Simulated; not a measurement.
# Yb2Ti: a trial structure relaxed, part 2 of 3

The task: take a trial cell of Yb2Ti to zero force and stress.

DFT PBE, scalar-relativistic, plane waves, PAW. The steps go on from the part before.

## (3) A loose first relaxation

input.yaml

```yaml
crystal:
  lattice:
    - [4.40224388, 0.0, 0.0]
    - [0.0, 4.40224388, 0.0]
    - [0.0, 0.0, 2.9000058]
  atoms:
    - { symbol: Yb, position: [0.0, 0.5, 0.5] }
    - { symbol: Yb, position: [0.5, 0.0, 0.5] }
    - { symbol: Ti, position: [0.0, 0.0, 0.0] }
basis:
  ecutwfc: 420
kpoints:
  mp_grid: { grid: [4, 4, 6] }
hamiltonian:
  xc: pbe
scf:
  occupations: { method: gaussian, width: 0.1 }
  lower_state_search: "off"
output:
  forces: true
  stress: true
  eigenvalues: true
relax:
  adjacent_minimum: "off"
  f_tol: 0.04
  max_steps: 70
  cell: { stress_tol: 0.4 }
```

On the command line:

```bash
$ dft run input.yaml --threads 1 --pin off --max-ram 2560MiB --backend cpu --events-out ev --progress --plain --runs-dir out
```

Standard output:

```text
Warning: RAYON_NUM_THREADS=1 ignored (pool sized by the plan → 1); use --threads N
Engine: dft, x86_64-unknown-linux-gnu
Pseudopotentials: kind: paw
Pseudopotential: Yb, paw, valence charge 24, recommended cutoff 420 eV (normal), Yb.paw
Pseudopotential: Ti, paw, valence charge 12, recommended cutoff 420 eV (normal), Ti.paw
Functional definition: PBE
  parameter kappa = 0.804
  parameter beta = 0.06672455060314922
  exchange = pbe_x(kappa = kappa, mu = beta*pi^2/3)
  correlation = pbe_c(beta = beta)
Crystal: 3 atoms, lattice volume = 56.201 Å³
Basis set: ecut = 420 eV, 1089 PW (Γ), exchange–correlation on 60×60×40 points (8 copies of the dense FFT grid, shifted against one another)
Bands: 36, of which v1, the nominal top of the filled ones, is band 30 counted from 1 (29 counted from 0)
Symmetry: 16 space group operations
Space group: P4/mmm (ITA 123), of the structure as read, at distance tolerance 3.8e-5 Å
k-points: 24 of 96
Non-local potential: Yb, projectors of the file, l = 0: 3, l = 1: 2, l = 2: 2, l = 3: 3
Non-local potential: Ti, projectors of the file, l = 0: 3, l = 1: 2, l = 2: 3, l = 3: 1
PAW form: soft (Blöchl's): semilocal exchange-correlation on the pseudo side does not see the compensation charge
PAW one-centre angular grid: Yb, 590 points (default); XC on 64 Gauss nodes
PAW one-centre angular grid: Ti, 590 points (default); XC on 64 Gauss nodes
Initial density: superposition of atomic densities (neutral atoms: chi_scale 0, normalization atom), corrected by the library's trained network
Initial wavefunctions: pseudopotential atomic-orbital guess
Functional: x = pbe(κ = 0.804, μ = 0.2195149727645171), c = pbe(β = 0.06672455060314922)
SCF iter   1: F=—  HF=-30085.472613 eV  |F-HF|=—  |Δ(HF+E_count)|=         —  Δρ=1.19e-2  dr2=1.28e-1  ethr=1.77e-3  ⟨swp⟩=5.6  Hψ=3765  notcnv=0
preconditioner: auto → Kerker (q_TF=auto, 2.758 Å⁻¹)  [metal: Δε(μ)=0.032 eV  Ē_g=11.396 eV  σ=0.100 eV  W_gap=0.18  n_scr=18 (ndim 8)  ℏωp=36.4 eV  f_vac=0.000  D(μ)=3.79/eV (n_scr^D=38)]
SCF iter   2: F=—  HF=-30085.457875 eV  |F-HF|=—  |Δ(HF+E_count)|=   1.47e-2  Δρ=6.72e-3  dr2=4.17e-2  ethr=2.13e-4  ⟨swp⟩=2.0  Hψ=1378  notcnv=0  defer=4
SCF iter   3: F=—  HF=-30085.451772 eV  |F-HF|=—  |Δ(HF+E_count)|=   6.10e-3  Δρ=1.20e-3  dr2=1.24e-3  ethr=6.95e-5  ⟨swp⟩=2.0  Hψ=1320  notcnv=0  defer=4
SCF iter   4: F=—  HF=-30085.451598 eV  |F-HF|=—  |Δ(HF+E_count)|=   1.75e-4  Δρ=4.83e-4  dr2=2.18e-4  ethr=2.06e-6  ⟨swp⟩=2.1  Hψ=1303  notcnv=0  defer=4
SCF iter   5: F=—  HF=-30085.451561 eV  |F-HF|=—  |Δ(HF+E_count)|=   3.63e-5  Δρ=1.64e-4  dr2=1.42e-5  ethr=3.64e-7  ⟨swp⟩=2.2  Hψ=1392  notcnv=0  defer=4
SCF iter   6: F=—  HF=-30085.451561 eV  |F-HF|=—  |Δ(HF+E_count)|=   6.34e-7  Δρ=7.23e-5  dr2=2.47e-6  ethr=2.36e-8  ⟨swp⟩=2.0  Hψ=1450  notcnv=0  defer=5
SCF iter   7: F=—  HF=-30085.451560 eV  |F-HF|=—  |Δ(HF+E_count)|=   2.36e-7  Δρ=2.28e-5  dr2=2.64e-7  ethr=4.12e-9  ⟨swp⟩=2.2  Hψ=1440  notcnv=0  defer=5
SCF iter   8: F=-30085.451560 eV  HF=-30085.451560 eV  |F-HF|=1.61e-8  |Δ(HF+E_count)|=   7.08e-8  Δρ=7.59e-6  dr2=3.11e-8  ethr=1.67e-10  ⟨swp⟩=11.1  Hψ=4600  notcnv=0
SCF 1 converged in 8 iterations: F = -30085.451560 eV  dr2 = 3.11e-8
relax step   1: F+E_penalty+E_count = -30085.45156044 eV  Δ(F+E_penalty+E_count) = +0.000e0 eV  max|allowed force component| = 3.839e-29 eV/Å  Δτ_max = 0.0000 Å  P = +32.780 GPa  Ω = 56.201 Å³  (8 SCF iters, dr2 threshold 1.00e-7 eV, accepted)
Crystal: 3 atoms, lattice volume = 64.323 Å³
Basis set: ecut = 420 eV, 1243 PW (Γ), exchange–correlation on 60×60×40 points (8 copies of the dense FFT grid, shifted against one another)
Initial density: handed on by an earlier stage of this run
Initial wavefunctions: those handed on with the density
SCF iter   1: F=—  HF=-30087.177417 eV  |F-HF|=—  |Δ(HF+E_count)|=         —  Δρ=6.88e-2  dr2=3.80e0  ethr=3.10e-3  ⟨swp⟩=7.5  Hψ=4582  notcnv=0
preconditioner: auto → Kerker (q_TF=auto, 2.697 Å⁻¹)  [metal: Δε(μ)=0.049 eV  Ē_g=11.545 eV  σ=0.100 eV  W_gap=0.27  n_scr=18 (ndim 8)  ℏωp=34.0 eV  f_vac=0.002  D(μ)=3.62/eV (n_scr^D=38)]
SCF iter   2: F=—  HF=-30086.818968 eV  |F-HF|=—  |Δ(HF+E_count)|=   3.58e-1  Δρ=9.83e-3  dr2=1.96e-1  ethr=3.10e-3  ⟨swp⟩=3.0  Hψ=1692  notcnv=0  defer=28
SCF iter   3: F=—  HF=-30086.760644 eV  |F-HF|=—  |Δ(HF+E_count)|=   5.83e-2  Δρ=7.19e-3  dr2=9.51e-2  ethr=3.26e-4  ⟨swp⟩=3.0  Hψ=1838  notcnv=0  defer=25
SCF iter   4: F=—  HF=-30086.749623 eV  |F-HF|=—  |Δ(HF+E_count)|=   1.10e-2  Δρ=5.07e-3  dr2=1.45e-2  ethr=1.58e-4  ⟨swp⟩=3.0  Hψ=1599  notcnv=0  defer=25
SCF iter   5: F=—  HF=-30086.753184 eV  |F-HF|=—  |Δ(HF+E_count)|=   3.56e-3  Δρ=6.83e-3  dr2=3.60e-2  ethr=2.41e-5  ⟨swp⟩=2.9  Hψ=1855  notcnv=0  defer=25
SCF iter   6: F=—  HF=-30086.750891 eV  |F-HF|=—  |Δ(HF+E_count)|=   2.29e-3  Δρ=2.16e-3  dr2=4.29e-3  ethr=2.41e-5  ⟨swp⟩=2.9  Hψ=1442  notcnv=0  defer=25
SCF iter   7: F=—  HF=-30086.750569 eV  |F-HF|=—  |Δ(HF+E_count)|=   3.22e-4  Δρ=5.37e-4  dr2=4.63e-4  ethr=7.15e-6  ⟨swp⟩=1.3  Hψ=971  notcnv=0  defer=24
SCF iter   8: F=—  HF=-30086.750563 eV  |F-HF|=—  |Δ(HF+E_count)|=   5.51e-6  Δρ=3.39e-4  dr2=8.41e-5  ethr=7.72e-7  ⟨swp⟩=2.0  Hψ=1381  notcnv=0  defer=24
SCF iter   9: F=—  HF=-30086.750619 eV  |F-HF|=—  |Δ(HF+E_count)|=   5.59e-5  Δρ=3.62e-5  dr2=9.73e-7  ethr=1.40e-7  ⟨swp⟩=2.1  Hψ=1499  notcnv=0  defer=23
SCF iter  10: F=—  HF=-30086.750619 eV  |F-HF|=—  |Δ(HF+E_count)|=   1.26e-7  Δρ=2.21e-5  dr2=3.08e-7  ethr=5.00e-10  ⟨swp⟩=13.2  Hψ=5780  notcnv=0
SCF iter  11: F=-30086.750619 eV  HF=-30086.750619 eV  |F-HF|=4.73e-9  |Δ(HF+E_count)|=   8.83e-9  Δρ=3.99e-6  dr2=1.21e-8  ethr=5.00e-10  ⟨swp⟩=5.0  Hψ=3690  notcnv=0
SCF 2 converged in 11 iterations: F = -30086.750619 eV  dr2 = 1.21e-8
relax step   2: F+E_penalty+E_count = -30086.75061916 eV  Δ(F+E_penalty+E_count) = -1.299e0 eV  max|allowed force component| = 1.020e-28 eV/Å  Δτ_max = 0.0000 Å  P = +19.038 GPa  Ω = 64.323 Å³  energy of the carried Pulay correction = -1.790e-3 eV  (11 SCF iters, dr2 threshold 3.00e-7 eV, accepted)
Crystal: 3 atoms, lattice volume = 73.082 Å³
Basis set: ecut = 420 eV, 1447 PW (Γ), exchange–correlation on 60×60×40 points (8 copies of the dense FFT grid, shifted against one another)
SCF iter   1: F=—  HF=-30087.841240 eV  |F-HF|=—  |Δ(HF+E_count)|=         —  Δρ=5.77e-2  dr2=3.15e0  ethr=3.10e-3  ⟨swp⟩=8.1  Hψ=4976  notcnv=0
preconditioner: auto → LDOS  [metal: Δε(μ)=0.031 eV  Ē_g=8.457 eV  σ=0.100 eV  W_gap=0.17  n_scr=22 (ndim 8)  ℏωp=30.1 eV  f_vac=0.023  D(μ)=3.68/eV (n_scr^D=38)  β→1.0]
SCF iter   2: F=—  HF=-30103.633443 eV  |F-HF|=—  |Δ(HF+E_count)|=    1.58e1  Δρ=8.18e-1  dr2=4.57e2  ethr=3.10e-3  ⟨swp⟩=5.2  Hψ=3019  notcnv=0  defer=18  recentre
preconditioner: auto → Kerker (q_TF=auto, 2.640 Å⁻¹)  [metal: Δε(μ)=0.003 eV  Ē_g=7.673 eV  σ=0.100 eV  W_gap=0.01  n_scr=22 (ndim 8)  ℏωp=30.1 eV  f_vac=0.005  D(μ)=59.60/eV (n_scr^D=2192)  β→0.5]
SCF iter   3: F=—  HF=-30087.722912 eV  |F-HF|=—  |Δ(HF+E_count)|=    1.59e1  Δρ=4.78e-2  dr2=2.04e0  ethr=3.10e-3  ⟨swp⟩=5.3  Hψ=3434  notcnv=0
SCF iter   4: F=—  HF=-30087.599676 eV  |F-HF|=—  |Δ(HF+E_count)|=   1.23e-1  Δρ=3.15e-2  dr2=9.62e-1  ethr=3.10e-3  ⟨swp⟩=1.4  Hψ=1131  notcnv=0  defer=1
SCF iter   5: F=—  HF=-30087.543252 eV  |F-HF|=—  |Δ(HF+E_count)|=   5.64e-2  Δρ=1.68e-2  dr2=2.72e-1  ethr=1.60e-3  ⟨swp⟩=1.9  Hψ=1163  notcnv=0  defer=18
SCF iter   6: F=—  HF=-30087.528487 eV  |F-HF|=—  |Δ(HF+E_count)|=   1.48e-2  Δρ=1.11e-2  dr2=7.51e-2  ethr=4.54e-4  ⟨swp⟩=3.5  Hψ=1694  notcnv=0  defer=22
SCF iter   7: F=—  HF=-30087.529937 eV  |F-HF|=—  |Δ(HF+E_count)|=   1.45e-3  Δρ=1.27e-2  dr2=1.09e-1  ethr=1.25e-4  ⟨swp⟩=2.0  Hψ=1374  notcnv=0  defer=19
SCF iter   8: F=—  HF=-30087.528346 eV  |F-HF|=—  |Δ(HF+E_count)|=   1.59e-3  Δρ=1.15e-2  dr2=9.33e-2  ethr=1.25e-4  ⟨swp⟩=1.5  Hψ=1015  notcnv=0  defer=19
SCF iter   9: F=—  HF=-30087.525928 eV  |F-HF|=—  |Δ(HF+E_count)|=   2.42e-3  Δρ=9.06e-3  dr2=5.84e-2  ethr=1.25e-4  ⟨swp⟩=1.2  Hψ=874  notcnv=0  defer=19
SCF iter  10: F=—  HF=-30087.522853 eV  |F-HF|=—  |Δ(HF+E_count)|=   3.07e-3  Δρ=5.00e-3  dr2=1.63e-2  ethr=9.74e-5  ⟨swp⟩=1.1  Hψ=864  notcnv=0  defer=19
SCF iter  11: F=—  HF=-30087.522363 eV  |F-HF|=—  |Δ(HF+E_count)|=   4.90e-4  Δρ=2.38e-3  dr2=3.94e-3  ethr=2.71e-5  ⟨swp⟩=2.5  Hψ=1328  notcnv=0  defer=19
SCF iter  12: F=—  HF=-30087.522099 eV  |F-HF|=—  |Δ(HF+E_count)|=   2.63e-4  Δρ=2.73e-4  dr2=5.65e-5  ethr=6.57e-6  ⟨swp⟩=1.5  Hψ=1112  notcnv=0  defer=19
SCF iter  13: F=—  HF=-30087.522423 eV  |F-HF|=—  |Δ(HF+E_count)|=   3.24e-4  Δρ=2.20e-4  dr2=3.38e-5  ethr=9.42e-8  ⟨swp⟩=3.0  Hψ=2006  notcnv=0  defer=19
SCF iter  14: F=—  HF=-30087.522423 eV  |F-HF|=—  |Δ(HF+E_count)|=   4.15e-7  Δρ=8.93e-5  dr2=8.03e-6  ethr=5.64e-8  ⟨swp⟩=2.0  Hψ=1191  notcnv=0  defer=19
SCF iter  15: F=—  HF=-30087.522423 eV  |F-HF|=—  |Δ(HF+E_count)|=   2.59e-7  Δρ=5.89e-5  dr2=2.68e-6  ethr=1.34e-8  ⟨swp⟩=2.0  Hψ=1242  notcnv=0  defer=19
SCF iter  16: F=—  HF=-30087.522423 eV  |F-HF|=—  |Δ(HF+E_count)|=   1.80e-7  Δρ=2.13e-5  dr2=3.09e-7  ethr=4.47e-9  ⟨swp⟩=1.9  Hψ=1164  notcnv=0  defer=19
SCF iter  17: F=-30087.522423 eV  HF=-30087.522423 eV  |F-HF|=2.01e-8  |Δ(HF+E_count)|=   1.66e-9  Δρ=5.17e-6  dr2=1.76e-8  ethr=5.00e-10  ⟨swp⟩=10.7  Hψ=4789  notcnv=0
SCF 3 converged in 17 iterations: F = -30087.522423 eV  dr2 = 1.76e-8
relax step   3: F+E_penalty+E_count = -30087.52242293 eV  Δ(F+E_penalty+E_count) = -7.718e-1 eV  max|allowed force component| = 8.415e-30 eV/Å  Δτ_max = 0.0000 Å  P = +9.753 GPa  Ω = 73.082 Å³  energy of the carried Pulay correction = -3.470e-3 eV  (17 SCF iters, dr2 threshold 3.00e-7 eV, accepted)
[... 24 lines left out ...]
relax step   4: F+E_penalty+E_count = -30087.87463513 eV  Δ(F+E_penalty+E_count) = -3.522e-1 eV  max|allowed force component| = 6.732e-29 eV/Å  Δτ_max = 0.0000 Å  P = +2.667 GPa  Ω = 82.134 Å³  energy of the carried Pulay correction = -4.986e-3 eV  (20 SCF iters, dr2 threshold 3.00e-7 eV, accepted)
[... 23 lines left out ...]
relax step   5: F+E_penalty+E_count = -30087.90377613 eV  Δ(F+E_penalty+E_count) = -2.914e-2 eV  max|allowed force component| = 4.733e-30 eV/Å  Δτ_max = 0.0000 Å  P = -0.321 GPa  Ω = 86.157 Å³  energy of the carried Pulay correction = -5.600e-3 eV  (18 SCF iters, dr2 threshold 3.00e-7 eV, accepted)
[... 25 lines left out ...]
relax step   6: F+E_penalty+E_count = -30088.02226396 eV  Δ(F+E_penalty+E_count) = -1.185e-1 eV  max|allowed force component| = 8.152e-30 eV/Å  Δτ_max = 0.0000 Å  P = +2.408 GPa  Ω = 86.157 Å³  stress off target by 2.78e0 GPa  SCF on the basis re-selected at this cell (its energy is not comparable with the rows above)  (20 SCF iters)
[... 22 lines left out ...]
relax step   7: F+E_penalty+E_count = -30088.06145122 eV  Δ(F+E_penalty+E_count) = -3.919e-2 eV  max|allowed force component| = 3.681e-30 eV/Å  Δτ_max = 0.0000 Å  P = +1.115 GPa  Ω = 89.531 Å³  energy of the carried Pulay correction = -6.323e-4 eV  (16 SCF iters, dr2 threshold 3.00e-7 eV, accepted)
[... 20 lines left out ...]
relax step   8: F+E_penalty+E_count = -30088.07258937 eV  Δ(F+E_penalty+E_count) = -1.114e-2 eV  max|allowed force component| = 9.598e-30 eV/Å  Δτ_max = 0.0000 Å  P = +0.142 GPa  Ω = 92.475 Å³  energy of the carried Pulay correction = -1.290e-3 eV  (15 SCF iters, dr2 threshold 3.00e-7 eV, accepted)
iter 1 solved again at ethr=1.25e-7 eV; its pass at ethr=3.10e-3 eV (dr2=7.48e-5 eV) is discarded
SCF iter   1: F=—  HF=-30088.073571 eV  |F-HF|=—  |Δ(HF+E_count)|=         —  Δρ=1.71e-4  dr2=1.72e-6  ethr=1.25e-7  ⟨swp⟩=4.1  Hψ=6307  notcnv=0
preconditioner: auto → LDOS  [metal: Δε(μ)=0.026 eV  Ē_g=7.708 eV  σ=0.100 eV  W_gap=0.14  n_scr=30 (ndim 8)  ℏωp=26.8 eV  f_vac=0.055  D(μ)=6.28/eV (n_scr^D=66)  β→1.0]
SCF iter   2: F=—  HF=-30088.073804 eV  |F-HF|=—  |Δ(HF+E_count)|=   2.33e-4  Δρ=9.82e-4  dr2=9.44e-4  ethr=2.86e-9  ⟨swp⟩=3.2  Hψ=2185  notcnv=0
SCF iter   3: F=—  HF=-30088.073741 eV  |F-HF|=—  |Δ(HF+E_count)|=   6.34e-5  Δρ=1.51e-4  dr2=4.32e-5  ethr=2.86e-9  ⟨swp⟩=3.1  Hψ=2008  notcnv=0
SCF iter   4: F=—  HF=-30088.073760 eV  |F-HF|=—  |Δ(HF+E_count)|=   1.94e-5  Δρ=5.51e-4  dr2=2.72e-4  ethr=2.86e-9  ⟨swp⟩=3.0  Hψ=1990  notcnv=0  recentre
SCF iter   5: F=—  HF=-30088.073739 eV  |F-HF|=—  |Δ(HF+E_count)|=   2.18e-5  Δρ=3.96e-5  dr2=2.06e-6  ethr=2.86e-9  ⟨swp⟩=3.0  Hψ=1952  notcnv=0
SCF iter   6: F=—  HF=-30088.073738 eV  |F-HF|=—  |Δ(HF+E_count)|=   7.28e-8  Δρ=5.07e-6  dr2=1.11e-8  ethr=2.86e-9  ⟨swp⟩=1.2  Hψ=871  notcnv=0
SCF iter   7: F=—  HF=-30088.073739 eV  |F-HF|=—  |Δ(HF+E_count)|=   6.98e-8  Δρ=2.27e-6  dr2=8.07e-9  ethr=1.85e-11  ⟨swp⟩=2.3  Hψ=1675  notcnv=0
SCF iter   8: F=-30088.073739 eV  HF=-30088.073739 eV  |F-HF|=1.38e-10  |Δ(HF+E_count)|=  7.28e-11  Δρ=3.80e-7  dr2=1.82e-10  ethr=3.20e-12  ⟨swp⟩=4.4  Hψ=4058  notcnv=0
SCF 9 converged in 8 iterations: F = -30088.073739 eV  dr2 = 1.82e-10
relax step   9: F+E_penalty+E_count = -30088.07373851 eV  Δ(F+E_penalty+E_count) = -1.149e-3 eV  max|allowed force component| = 2.235e-29 eV/Å  Δτ_max = 0.0000 Å  P = +0.137 GPa  Ω = 92.475 Å³  stress off target by 1.83e-1 GPa  SCF on the basis re-selected at this cell (its energy is not comparable with the rows above)  (8 SCF iters)
basis re-selected at this cell: Δ(F+E_penalty+E_count) = -1.149e-3 eV, ΔP = -0.005 GPa vs the last step (what re-selecting the basis moved, of the pressure what is left beyond the Pulay correction that the steps carried, after the strain that the cell walked since its last selection, with what the two solves' SCF thresholds leave and, on support functions, any second-order correction that the steps lacked; it is no measure of the basis error at this ecutwfc). This SCF's stress stands 1.83e-1 GPa from its target on what of the cell is left free (relax.cell.stress_tol is 4.00e-1 GPa) and its largest allowed force component is 2.24e-29 eV/Å (relax.f_tol is 4.00e-2 eV/Å): within both
SCF converged after 8 iterations
Free energy (F): -30088.073739 eV
Harris-Foulkes:  -30088.073739 eV  (|F-HF|=1.38e-10)
Internal energy: -30088.042321 eV  (E = F + TS)
E sigma→0 (E₀):  -30088.058030 eV
Entropy (-TS):   -0.031417 eV (-10.472 meV/atom)
Fermi energy:    10.428179 eV
--- Per-component energies (eV) ---
  E_band       = -207.662958
  E_kinetic    = 987.051852
  E_local      = -14035.014085  (includes V_loc(G=0)·N_el)
  E_nonlocal   = 1095.719818
  E_hartree    = 6100.295008
  E_xc         = -425.441052
  E_vxc        = -530.376548  (∫ρ·V_xc dr)
  E_paw        = -15747.967137  (= ΣΔE_a)
  E_vpaw       = 74.364766  (= ΣTr[D̂ρ^β])
  E_aug_tail   = 0.000128  (compensation charges beyond the density's cutoff)
  E_ewald      = -8062.686854
  E_smearing   = -0.031417  (= −TS)
  E_closure    = -0.000000  (closes the sum)
  Σ components = -30088.073739   (vs F -30088.073739, Δ=0.00e0)
--- Forces (eV/Å), atoms counted from 1 ---
  atom   1  Yb    -0.00000000    -0.00000000     0.00000000
  atom   2  Yb    -0.00000000     0.00000000     0.00000000
  atom   3  Ti     0.00000000     0.00000000     0.00000000
  max |Σ_I F_I| component: 4.65e-29 eV/Å
--- Stress (GPa, compression-positive) ---
        0.113749       0.000000       0.000000
        0.000000       0.113749       0.000000
        0.000000       0.000000       0.182741
  P = ⅓ Tr σ = 0.1367 GPa (1.367 kbar)
--- Band table (eV; the first three rows and the last of 24) ---
  k-point 0: bands = ["-46.4908", "-41.1285", "-41.1194", "-22.7657", "-22.7657", "-22.7307", "-13.5116", "-13.5116", "-13.3605", "-13.3605", "-13.2590", "-13.2370", "5.3030", "8.7330", "8.9178", "9.6151", "9.7060", "9.7060", "9.7828", "9.8150", "9.8711", "9.8711", "9.8878", "9.9245", "9.9245", "9.9300", "9.9300", "9.9307", "9.9983", "10.0260", "10.6598", "11.3711", "11.3711", "11.8567", "11.8567", "12.7509"]
  k-point 1: bands = ["-46.4887", "-41.1221", "-41.1129", "-22.7621", "-22.7621", "-22.7566", "-13.4981", "-13.4981", "-13.3993", "-13.3720", "-13.3477", "-13.3477", "5.8307", "9.1563", "9.4436", "9.6802", "9.7156", "9.7156", "9.7556", "9.7831", "9.8747", "9.8747", "9.9197", "9.9197", "9.9246", "9.9405", "9.9405", "9.9523", "10.0662", "10.0781", "10.9308", "11.1239", "11.1239", "11.5308", "11.5308", "13.3003"]
  k-point 2: bands = ["-46.4843", "-41.1093", "-41.0999", "-22.8081", "-22.7549", "-22.7549", "-13.6687", "-13.6320", "-13.4710", "-13.4710", "-13.3219", "-13.3219", "7.1997", "9.6876", "9.7111", "9.7236", "9.7322", "9.7322", "9.8705", "9.8705", "9.8848", "9.9078", "9.9124", "9.9184", "9.9184", "9.9747", "9.9811", "9.9811", "10.6787", "10.7449", "10.7553", "10.7553", "10.8505", "10.8505", "11.2873", "13.0469"]
  k-point 23: bands = ["-46.4821", "-41.0981", "-41.0981", "-22.8379", "-22.7531", "-22.7531", "-13.7687", "-13.7687", "-13.4805", "-13.4450", "-13.3144", "-13.2801", "8.6505", "8.9554", "8.9554", "9.3263", "9.7161", "9.7161", "9.7400", "9.8362", "9.8446", "9.8446", "9.8700", "9.9070", "9.9335", "9.9335", "9.9587", "9.9834", "9.9853", "10.0289", "10.1034", "11.8113", "12.7178", "12.7178", "12.7509", "13.1753"]
--- Relaxed structure (7 steps of the walk, 7 accepted, 2 SCFs on fresh bases) ---
  F+E_penalty+E_count = -30088.07373851 eV   max|allowed force component| = 2.235e-29 eV/Å   (the final SCF, on the basis selected at the relaxed cell)
  cell:  # Å, volume = 92.4751 Å³
    - [5.294002904425428, 4.86954343249075e-33, 0.0]
    - [3.098800366130477e-33, 5.294002904425428, 0.0]
    - [0.0, 0.0, 3.2995619125642546]
  atoms:
    - { symbol: Yb, position: [-1.3415166854706845e-35, 0.5, 0.5] }
    - { symbol: Yb, position: [0.5, -2.7058192169791846e-36, 0.5] }
    - { symbol: Ti, position: [5.246441050184684e-35, 2.6346134481112024e-36, 0.0] }
```

Run time: 58 s. Hardware: 1 thread of Intel Xeon Platinum 8259CL at 2.50GHz (Skylake/Cascade Lake), shared host; peak memory 0.45 GiB.

The steps of the relaxation:

```csv
step,E - E(step 1) (eV/cell),largest force component (eV/Å),pressure (GPa),volume (Å³)
1,0.0000,0.0000,32.78,56.20
2,-1.2991,0.0000,19.04,64.32
3,-2.0709,0.0000,9.75,73.08
4,-2.4231,0.0000,2.67,82.13
5,-2.4522,0.0000,-0.32,86.16
6,-2.5707,0.0000,2.41,86.16
7,-2.6099,0.0000,1.11,89.53
8,-2.6210,0.0000,0.14,92.48
9,-2.6222,0.0000,0.14,92.48
```

Step 1 is the start. Steps 6, 9 each repeat the geometry before them on a plane-wave basis chosen anew, so the energy can jump there without any move.

|  | before | after | change |
| --- | --- | --- | --- |
| a (Å) | 4.402 | 5.294 | +20.3 % |
| b (Å) | 4.402 | 5.294 | +20.3 % |
| c (Å) | 2.900 | 3.300 | +13.8 % |
| volume (Å³/atom) | 18.73 | 30.83 | +64.5 % |
| shortest distance (Å) | 2.636 | 3.119 | +18.3 % |
| space group (0.01 Å) | P4/mmm | P4/mmm | same |

Forces and stress were held to the start's 16 operations: a distortion of lower symmetry was not tested.

## (4) Spin check on a coarse mesh

input.yaml

```yaml
crystal:
  lattice:
    - [5.2940029044, 0.0, 0.0]
    - [0.0, 5.2940029044, 0.0]
    - [0.0, 0.0, 3.2995619126]
  atoms:
    - { symbol: Yb, position: [0.0, 0.5, 0.5], spin: 1.0 }
    - { symbol: Yb, position: [0.5, 0.0, 0.5], spin: 1.0 }
    - { symbol: Ti, position: [0.0, 0.0, 0.0], spin: 1.0 }
basis:
  ecutwfc: 420
kpoints:
  mp_grid: { grid: [4, 4, 6] }
hamiltonian:
  xc: pbe
scf:
  occupations: { method: gaussian, width: 0.1 }
  lower_state_search: "off"
output:
  forces: true
  stress: true
  eigenvalues: true
  populations: true
magnetization:
  spin_polarized: true
```

On the command line:

```bash
$ dft run input.yaml --threads 1 --pin off --max-ram 2560MiB --backend cpu --events-out ev --progress --plain --runs-dir out
```

Standard output, cut to the lines that bear on the results:

```text
[...]
SCF converged after 35 iterations
Magnetization: 0.5732 μB (30.2866 up, 29.7134 down)
Absolute magnetization: 0.7512 μB (∫|ρ↑−ρ↓|, with the PAW one-centre terms)
Spin contamination: 0.0410 ħ² per cell (⟨S²⟩ above its minimum at these occupations)
Per-site moments (μB) at R_I (Å): [(-0.010310145326803377, 1.286602900330098), (-0.0103101453268042, 1.286602900330098), (0.45734872833371243, 1.286602900330098)]
[...]
--- Stress (GPa, compression-positive) ---
        0.259062       0.000000       0.000000
        0.000000       0.259062       0.000000
        0.000000       0.000000       0.428202
  P = ⅓ Tr σ = 0.3154 GPa (3.154 kbar)
--- Band table (eV; the first three rows and the last of 48) ---
[...]
--- Löwdin populations: 3 sites ---
  site symbol       q [e]    m [muB]
     0     Yb     24.2510     0.0134
     1     Yb     24.2510     0.0134
     2     Ti     11.3808     0.5382
  spilling = 0.001952 (of n_electrons = 60.000000)
```

It took 29 s on 1 thread of Intel Xeon Platinum 8259CL at 2.50GHz (Skylake/Cascade Lake), shared host; peak memory 0.48 GiB.

By site:

```tsv
atom	moment in the atom's sphere (μB)	Löwdin electrons
Yb1	-0.01	24.25
Yb2	-0.01	24.25
Ti3	0.46	11.38
```

The same cell is solved with trial moments on Ti and Yb. The largest site moment that stays is 0.46 μB and the cell's total 0.57 μB. The workflow keeps spin only above 0.25 μB on a site, so spin is kept from here on.

(Part 2 of 3 ends here.)
